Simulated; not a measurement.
# GdRe (CsCl type): the equilibrium volume

At what volume is GdRe (CsCl type) free of pressure? The start comes from a prototype table, not from a measured structure.

Program: an electronic-structure code. Level of theory: DFT PBE+U (U_eff = 6 eV on Gd 4f), scalar-relativistic, plane waves, PAW. These are calculated values, not measurements.

1 further run of the same task is left out (it didn't finish). Runs told in other sessions of the task aren't counted.

## (1) The structure to begin with

Symmetry: Pm-3m, No. 221, cubic system. The conventional cell has a = 3.551 Å, b = 3.551 Å, c = 3.551 Å, α = 90.00°, β = 90.00°, γ = 90.00°. Around Gd (site symmetry m-3m) lie 8 Re at 3.08 Å. Re (site symmetry m-3m) has 8 Gd at 3.08 Å in its first shell of neighbours.

Coordinates:

```cif
data_structure
_symmetry_space_group_name_H-M 'P 1'
_symmetry_Int_Tables_number 1
_cell_length_a 3.5512
_cell_length_b 3.5512
_cell_length_c 3.5512
_cell_angle_alpha 90.000
_cell_angle_beta 90.000
_cell_angle_gamma 90.000
_cell_volume 44.79
loop_
_atom_site_label
_atom_site_type_symbol
_atom_site_fract_x
_atom_site_fract_y
_atom_site_fract_z
_atom_site_occupancy
Gd1 Gd 0.00000 0.00000 0.00000 1
Re1 Re 0.50000 0.50000 0.50000 1
```

Starting moments: Gd 7.00 μB.

## (2) Seeding the open shells on a coarse mesh

input.yaml

```yaml
crystal:
  lattice:
    - [3.5512460084, 0.0, 0.0]
    - [0.0, 3.5512460084, 0.0]
    - [0.0, 0.0, 3.5512460084]
  atoms:
    - { symbol: Gd, position: [0.0, 0.0, 0.0], spin: 7.0 }
    - { symbol: Re, position: [0.5, 0.5, 0.5] }
basis:
  ecutwfc: 420
  ecutrho_ratio: 4
kpoints:
  mp_grid: { grid: [4, 4, 4] }
hamiltonian:
  xc: pbe
  hubbard: { sites: [{ species: Gd, l: f, u_eff: 6.0 }] }
scf:
  occupations: { method: gaussian, width: 0.05 }
output:
  forces: true
  stress: true
  eigenvalues: true
  populations: true
  hubbard: { sites: [{ species: Gd, l: f }] }
magnetization:
  spin_polarized: true
```

Launch:

```bash
$ dft run input.yaml --threads 2 --pin off --max-ram 2662MiB --backend cpu --events-out ev --progress --plain --runs-dir out
```

Log:

```text
Warning: RAYON_NUM_THREADS=2 ignored (pool sized by the plan → 2); use --threads N
Gd: projections on atomic orbitals take those of the free atom [Kr 4d10] 4f7 5s2 5p6 5d1 6s2, of charge +0.00 (hamiltonian.pseudopotentials.projection_atoms); the dataset's partial waves leave at most 2.5e-4 of an orbital's norm unspanned inside its sphere
Re: projections on atomic orbitals take those of the free atom [Kr 4d10 4f14] 5s2 5p6 5d5 6s2, of charge +0.00 (hamiltonian.pseudopotentials.projection_atoms); the dataset's partial waves leave at most 7.1e-5 of an orbital's norm unspanned inside its sphere
Engine: dft, aarch64-unknown-linux-gnu
Pseudopotentials: kind: paw
Pseudopotential: Gd, paw, valence charge 18, recommended cutoff 420 eV (normal), Gd.paw
Pseudopotential: Re, paw, valence charge 15, recommended cutoff 420 eV (normal), Re.paw
Functional definition: PBE
  parameter kappa = 0.804
  parameter beta = 0.06672455060314922
  exchange = pbe_x(kappa = kappa, mu = beta*pi^2/3)
  correlation = pbe_c(beta = beta)
Crystal: 2 atoms, lattice volume = 44.786 Å³
Basis set: ecut = 420 eV, 895 PW (Γ), exchange–correlation on 48×48×48 points (8 copies of the dense FFT grid, shifted against one another)
Bands: 24, of which v1, the nominal top of the filled ones, is band 17 counted from 1 (16 counted from 0)
Symmetry: 48 space group operations
Space group: Pm-3m (ITA 221), of the structure as read, at distance tolerance 3.6e-5 Å
Magnetic group: BNS 221.92 (UNI 1594), of the structure as read, at distance tolerance 3.6e-5 Å
k-points: 10 of 64
Non-local potential: Gd, projectors of the file, l = 0: 3, l = 1: 2, l = 2: 2, l = 3: 3
Non-local potential: Re, projectors of the file, l = 0: 3, l = 1: 2, l = 2: 2, l = 3: 1
PAW form: soft (Blöchl's): semilocal exchange-correlation on the pseudo side does not see the compensation charge
PAW one-centre angular grid: Gd, 590 points (default); XC on 64 Gauss nodes
PAW one-centre angular grid: Re, 590 points (default); XC on 64 Gauss nodes
Initial density: superposition of atomic densities (chi_scale 0.1, normalization cell)
Starting moments: Σ|m| = 7 μB on 1 of 2 sites
Initial wavefunctions: pseudopotential atomic-orbital guess
Functional: x = pbe(κ = 0.804, μ = 0.2195149727645171), c = pbe(β = 0.06672455060314922)
SCF iter   1: F=—  HF=-20198.059369 eV  |F-HF|=—  |Δ(HF+E_count)|=         —  Δρ=5.15e-2 (↑1.66e-2 ↓5.15e-2)  dr2=1.11e0  dr2_m=3.03e-1  M=7.055 μB ∫|m|=7.202 μB  β_m=0.30  ethr=3.10e-3  ⟨swp⟩=5.0  Hψ=1803  notcnv=0
Mixer restart at iter 1: flushing history
preconditioner: auto → Kerker (q_TF=auto, 2.593 Å⁻¹)  [metal: Δε(μ)=0.046 eV  Ē_g=10.903 eV  σ=0.050 eV  W_gap=0.47  n_scr=18 (ndim 8)  ℏωp=26.6 eV  f_vac=0.000  D(μ)=2.82/eV (n_scr^D=26)]
spin=Collinear: Kerker preconditioning applied to the charge; magnetization (m = ρ↑ − ρ↓) channel mixes plain (no charge-response kernel on spin).
SCF iter   2: F=—  HF=-20198.486303 eV  |F-HF|=—  |Δ(HF+E_count)|=   4.27e-1  Δρ=3.92e-2 (↑1.43e-2 ↓3.92e-2)  dr2=5.82e-1  dr2_m=2.08e-1  M=7.042 μB ∫|m|=7.268 μB  β_m=0.60  ethr=3.10e-3  ⟨swp⟩=2.5  Hψ=911  notcnv=0  defer=17
SCF iter   3: F=—  HF=-20199.005128 eV  |F-HF|=—  |Δ(HF+E_count)|=   5.19e-1  Δρ=7.42e-3 (↑7.42e-3 ↓6.40e-3)  dr2=9.73e-2  dr2_m=1.67e-3  M=6.990 μB ∫|m|=7.431 μB  β_m=0.55  ethr=1.76e-3  ⟨swp⟩=3.0  Hψ=923  notcnv=0  defer=18
SCF iter   4: F=—  HF=-20198.963475 eV  |F-HF|=—  |Δ(HF+E_count)|=   4.17e-2  Δρ=4.79e-3 (↑4.79e-3 ↓1.86e-3)  dr2=1.29e-2  dr2_m=2.42e-3  M=6.992 μB ∫|m|=7.525 μB  β_m=0.78  ethr=2.95e-4  ⟨swp⟩=3.4  Hψ=1077  notcnv=0  defer=18
SCF iter   5: F=—  HF=-20198.971401 eV  |F-HF|=—  |Δ(HF+E_count)|=   7.93e-3  Δρ=4.90e-3 (↑2.42e-3 ↓4.90e-3)  dr2=1.42e-2  dr2_m=4.68e-3  M=6.840 μB ∫|m|=7.584 μB  β_m=0.83  ethr=3.90e-5  ⟨swp⟩=2.4  Hψ=940  notcnv=0  defer=18
SCF iter   6: F=—  HF=-20198.978703 eV  |F-HF|=—  |Δ(HF+E_count)|=         —  Δρ=5.86e-3 (↑4.26e-3 ↓5.86e-3)  dr2=3.16e-3  dr2_m=1.04e-2  M=6.662 μB ∫|m|=7.759 μB  β_m=0.83  ethr=3.90e-5  ⟨swp⟩=2.4  Hψ=869  notcnv=0  defer=18
Mixer restart at iter 6: flushing history
SCF iter   7: F=—  HF=-20198.988592 eV  |F-HF|=—  |Δ(HF+E_count)|=   9.89e-3  Δρ=3.20e-3 (↑3.20e-3 ↓2.59e-3)  dr2=6.51e-4  dr2_m=3.39e-3  M=6.602 μB ∫|m|=7.843 μB  β_m=0.91  ethr=9.58e-6  ⟨swp⟩=2.0  Hψ=751  notcnv=0  defer=18
SCF iter   8: F=—  HF=-20198.992049 eV  |F-HF|=—  |Δ(HF+E_count)|=   3.46e-3  Δρ=1.55e-3 (↑4.83e-4 ↓1.55e-3)  dr2=1.50e-3  dr2_m=3.67e-4  M=6.572 μB ∫|m|=7.884 μB  β_m=0.96  ethr=1.97e-6  ⟨swp⟩=2.0  Hψ=914  notcnv=0  defer=18
SCF iter   9: F=—  HF=-20198.992097 eV  |F-HF|=—  |Δ(HF+E_count)|=   4.81e-5  Δρ=4.44e-4 (↑4.44e-4 ↓3.24e-4)  dr2=1.90e-5  dr2_m=5.79e-5  M=6.566 μB ∫|m|=7.912 μB  β_m=0.81  ethr=1.97e-6  ⟨swp⟩=2.0  Hψ=820  notcnv=0  defer=18
SCF iter  10: F=—  HF=-20198.992139 eV  |F-HF|=—  |Δ(HF+E_count)|=   4.12e-5  Δρ=1.87e-4 (↑1.87e-4 ↓1.70e-4)  dr2=2.15e-6  dr2_m=1.24e-5  M=6.571 μB ∫|m|=7.907 μB  β_m=0.88  ethr=5.76e-8  ⟨swp⟩=2.0  Hψ=892  notcnv=0  defer=18
SCF iter  11: F=—  HF=-20198.992153 eV  |F-HF|=—  |Δ(HF+E_count)|=   1.39e-5  Δρ=1.31e-4 (↑1.31e-4 ↓4.91e-5)  dr2=6.62e-6  dr2_m=3.26e-6  M=6.576 μB ∫|m|=7.904 μB  β_m=0.89  ethr=6.52e-9  ⟨swp⟩=2.2  Hψ=812  notcnv=0  defer=18
SCF iter  12: F=—  HF=-20199.548957 eV  |F-HF|=—  |Δ(HF+E_count)|=         —  Δρ=3.28e-2 (↑3.28e-2 ↓3.26e-2)  dr2=1.59e-4  dr2_m=4.39e-1  M=7.776 μB ∫|m|=7.776 μB  β_m=1.00  ethr=6.52e-9  ⟨swp⟩=2.0  Hψ=708  notcnv=0  defer=18
Mixer restart at iter 12: flushing history
SCF iter  13: F=—  HF=-20198.940557 eV  |F-HF|=—  |Δ(HF+E_count)|=   6.08e-1  Δρ=6.85e-3 (↑6.85e-3 ↓3.96e-3)  dr2=9.91e-3  dr2_m=1.15e-2  M=7.612 μB ∫|m|=7.616 μB  β_m=0.89  ethr=1.52e-4  ⟨swp⟩=2.9  Hψ=990  notcnv=0  defer=18
SCF iter  14: F=—  HF=-20198.947990 eV  |F-HF|=—  |Δ(HF+E_count)|=   7.43e-3  Δρ=4.69e-3 (↑2.73e-3 ↓4.69e-3)  dr2=4.98e-3  dr2_m=5.46e-3  M=7.494 μB ∫|m|=7.505 μB  β_m=0.94  ethr=3.00e-5  ⟨swp⟩=2.4  Hψ=895  notcnv=0  defer=15
SCF iter  15: F=—  HF=-20198.954504 eV  |F-HF|=—  |Δ(HF+E_count)|=   6.51e-3  Δρ=4.27e-3 (↑4.27e-3 ↓2.42e-3)  dr2=3.87e-3  dr2_m=4.51e-3  M=7.404 μB ∫|m|=7.427 μB  β_m=0.46  ethr=1.51e-5  ⟨swp⟩=2.0  Hψ=782  notcnv=0  defer=15
SCF iter  16: F=—  HF=-20198.960359 eV  |F-HF|=—  |Δ(HF+E_count)|=   5.86e-3  Δρ=2.75e-3 (↑1.19e-3 ↓2.75e-3)  dr2=3.92e-3  dr2_m=1.31e-3  M=7.265 μB ∫|m|=7.327 μB  β_m=0.78  ethr=1.17e-5  ⟨swp⟩=2.0  Hψ=806  notcnv=0  defer=15
SCF iter  17: F=—  HF=-20198.963951 eV  |F-HF|=—  |Δ(HF+E_count)|=   3.59e-3  Δρ=2.26e-3 (↑1.88e-3 ↓2.26e-3)  dr2=2.09e-4  dr2_m=1.73e-3  M=7.102 μB ∫|m|=7.404 μB  β_m=0.24  ethr=1.17e-5  ⟨swp⟩=2.6  Hψ=836  notcnv=0  defer=15
SCF iter  18: F=—  HF=-20198.967662 eV  |F-HF|=—  |Δ(HF+E_count)|=         —  Δρ=2.99e-3 (↑2.99e-3 ↓9.78e-4)  dr2=4.21e-3  dr2_m=1.53e-3  M=7.033 μB ∫|m|=7.510 μB  ethr=6.35e-7  ⟨swp⟩=2.0  Hψ=990  notcnv=0  defer=15
Mixer restart at iter 18: flushing history
SCF iter  19: F=—  HF=-20198.992155 eV  |F-HF|=—  |Δ(HF+E_count)|=         —  Δρ=4.50e-5 (↑4.50e-5 ↓3.45e-5)  dr2=1.47e-7  dr2_m=6.45e-7  M=6.575 μB ∫|m|=7.906 μB  β_m=0.82  ethr=6.52e-9  ⟨swp⟩=5.5  Hψ=1749  notcnv=0  defer=12
SCF iter  20: F=—  HF=-20198.992156 eV  |F-HF|=—  |Δ(HF+E_count)|=   5.65e-7  Δρ=2.85e-5 (↑1.51e-5 ↓2.85e-5)  dr2=2.22e-7  dr2_m=1.85e-7  M=6.575 μB ∫|m|=7.906 μB  β_m=0.91  ethr=4.45e-10  ⟨swp⟩=2.2  Hψ=936  notcnv=0  defer=12
SCF iter  21: F=—  HF=-20198.992156 eV  |F-HF|=—  |Δ(HF+E_count)|=   1.36e-7  Δρ=1.15e-5 (↑1.15e-5 ↓2.67e-6)  dr2=1.34e-7  dr2_m=1.39e-8  M=6.575 μB ∫|m|=7.907 μB  β_m=0.84  ethr=4.45e-10  ⟨swp⟩=2.1  Hψ=753  notcnv=0  defer=12
SCF iter  22: F=-20198.992156 eV  HF=-20198.992156 eV  |F-HF|=2.71e-9  |Δ(HF+E_count)|=   6.57e-9  Δρ=2.05e-6 (↑2.05e-6 ↓7.85e-7)  dr2=4.06e-9  dr2_m=4.55e-10  M=6.574 μB ∫|m|=7.907 μB  ethr=3.03e-10  ⟨swp⟩=6.2  Hψ=2082  notcnv=0
SCF 1 converged in 22 iterations: F = -20198.992156 eV  dr2 = 4.06e-9
SCF converged after 22 iterations
Magnetization: 6.5745 μB (19.7872 up, 13.2128 down)
Absolute magnetization: 7.9069 μB (∫|ρ↑−ρ↓|, with the PAW one-centre terms)
Spin contamination: 0.5447 ħ² per cell (⟨S²⟩ above its minimum at these occupations)
Per-site moments (μB) at R_I (Å): [(7.102246961573772, 1.2686310690745255), (-0.6436841703517177, 1.2686310690745255)]
Free energy (F): -20198.992156 eV
Harris-Foulkes:  -20198.992156 eV  (|F-HF|=2.71e-9)
Internal energy: -20198.988920 eV  (E = F + TS)
E sigma→0 (E₀):  -20198.990538 eV
Entropy (-TS):   -0.003236 eV (-1.618 meV/atom)
Fermi energy:    16.365485 eV
--- Per-component energies (eV) ---
  E_band       = -136.788567
  E_kinetic    = 942.527463
  E_local      = -2806.027237  (includes V_loc(G=0)·N_el)
  E_nonlocal   = 338.456784
  E_hartree    = 1104.780117
  E_xc         = -635.655261
  E_vxc        = -555.114575  (∫ρ·V_xc dr)
  E_hubbard    = 0.121232  (on-site DFT+U / exact-exchange correction)
  E_vhub       = -20.833308  (the Hubbard potential's part of the band-sum identity)
  E_paw        = -15107.187783  (= ΣΔE_a)
  E_vpaw       = -245.359301  (= ΣTr[D̂ρ^β])
  E_aug_tail   = -0.000078  (compensation charges beyond the density's cutoff)
  E_ewald      = -4036.004157
  E_smearing   = -0.003236  (= −TS)
  E_closure    = -0.000000  (closes the sum)
  Σ components = -20198.992156   (vs F -20198.992156, Δ=0.00e0)
--- Forces (eV/Å), atoms counted from 1 ---
  atom   1  Gd    -0.00000000     0.00000000     0.00000000
  atom   2  Re     0.00000000     0.00000000     0.00000000
  max |Σ_I F_I| component: 8.81e-30 eV/Å
--- Stress (GPa, compression-positive) ---
       -7.130795       0.000000       0.000000
        0.000000      -7.130795       0.000000
        0.000000      -0.000000      -7.130795
  P = ⅓ Tr σ = -7.1308 GPa (-71.308 kbar)
--- Band table (eV; the first three rows and the last of 20) ---
  k-point 0 ↑: bands = ["-62.5561", "-27.8200", "-24.3868", "-24.3868", "-24.3868", "-5.0545", "-5.0545", "-5.0545", "9.4790", "9.4790", "9.4790", "9.5172", "9.5172", "9.5172", "9.5433", "10.1668", "13.3468", "13.3468", "16.5716", "16.5716", "16.5716", "19.8080", "19.8080", "23.0330"]
  k-point 1 ↑: bands = ["-62.5558", "-27.8111", "-24.4008", "-24.3844", "-24.3844", "-5.3140", "-5.0434", "-5.0434", "9.4383", "9.4693", "9.4860", "9.4860", "9.5228", "9.5344", "9.5344", "11.3108", "13.9418", "14.0819", "16.5222", "16.5222", "16.9298", "18.5037", "19.8232", "20.1853"]
  k-point 2 ↑: bands = ["-62.5554", "-27.8022", "-24.4146", "-24.3820", "-24.3820", "-5.5595", "-5.0322", "-5.0322", "9.4011", "9.4279", "9.4829", "9.4829", "9.5026", "9.5623", "9.5623", "13.4502", "14.0651", "14.9964", "16.5888", "16.5888", "16.8677", "17.3838", "18.3975", "18.7512"]
  k-point 9 ↓: bands = ["-62.8507", "-24.8145", "-24.8145", "-24.8145", "-24.6118", "-3.2165", "-3.2165", "-3.2165", "15.3546", "15.3546", "15.3546", "15.9797", "15.9797", "15.9797", "17.8877", "17.8877", "18.7767", "20.7009", "20.7009", "20.7009", "20.8275", "20.8275", "20.8275", "21.7098"]
Occupation matrices written to <dir>
--- Löwdin populations: 2 sites ---
  site symbol       q [e]    m [muB]
     0     Gd     18.0138     7.3225
     1     Re     14.8935    -0.7567
  spilling = 0.002810 (of n_electrons = 33.000000)
--- Occupation matrices: 1 shell (run DFT+U table (all-electron-ortho-atomic); ε = 2.39e-5) ---
  Gd0 f_4F: site group Oh (m-3m)
  Gd0 f_4F up     Tr n = 6.9923  λ = 0.998 0.999 0.999 0.999 1.000 1.000 1.000  [xyz 1.00 (A2u 1.00) A2u(1.00) | 3× z3 0.33 (T1u 1.00) T1u(1.00) | 3× z(x2-y2) 0.33 (T2u 1.00) T2u(1.00)]
  Gd0 f_4F dn     Tr n = 0.0329  λ = 0.004 0.004 0.004 0.005 0.005 0.005 0.006  [3× z3 0.33 (T1u 1.00) T1u(1.00) | 3× z(x2-y2) 0.33 (T2u 1.00) T2u(1.00) | xyz 1.00 (A2u 1.00) A2u(1.00)]
  Tr n, λ and their labels are of the run-group-symmetrised matrices; stabiliser: 48 of 96 elements of G0×{1,Θ} (closed), max defect 4.4e-15 at τ = 5.1e-6
```

Run time: 2.7 s. Hardware: 2 threads of Arm Neoverse V2, shared host; peak memory 0.39 GiB.

In short: volume 22.393 Å³/atom, pressure -7.13 GPa, no gap, spin moments in the atoms' spheres Gd 7.10; Re -0.64 μB.

(Continued in part 2 of 4.)
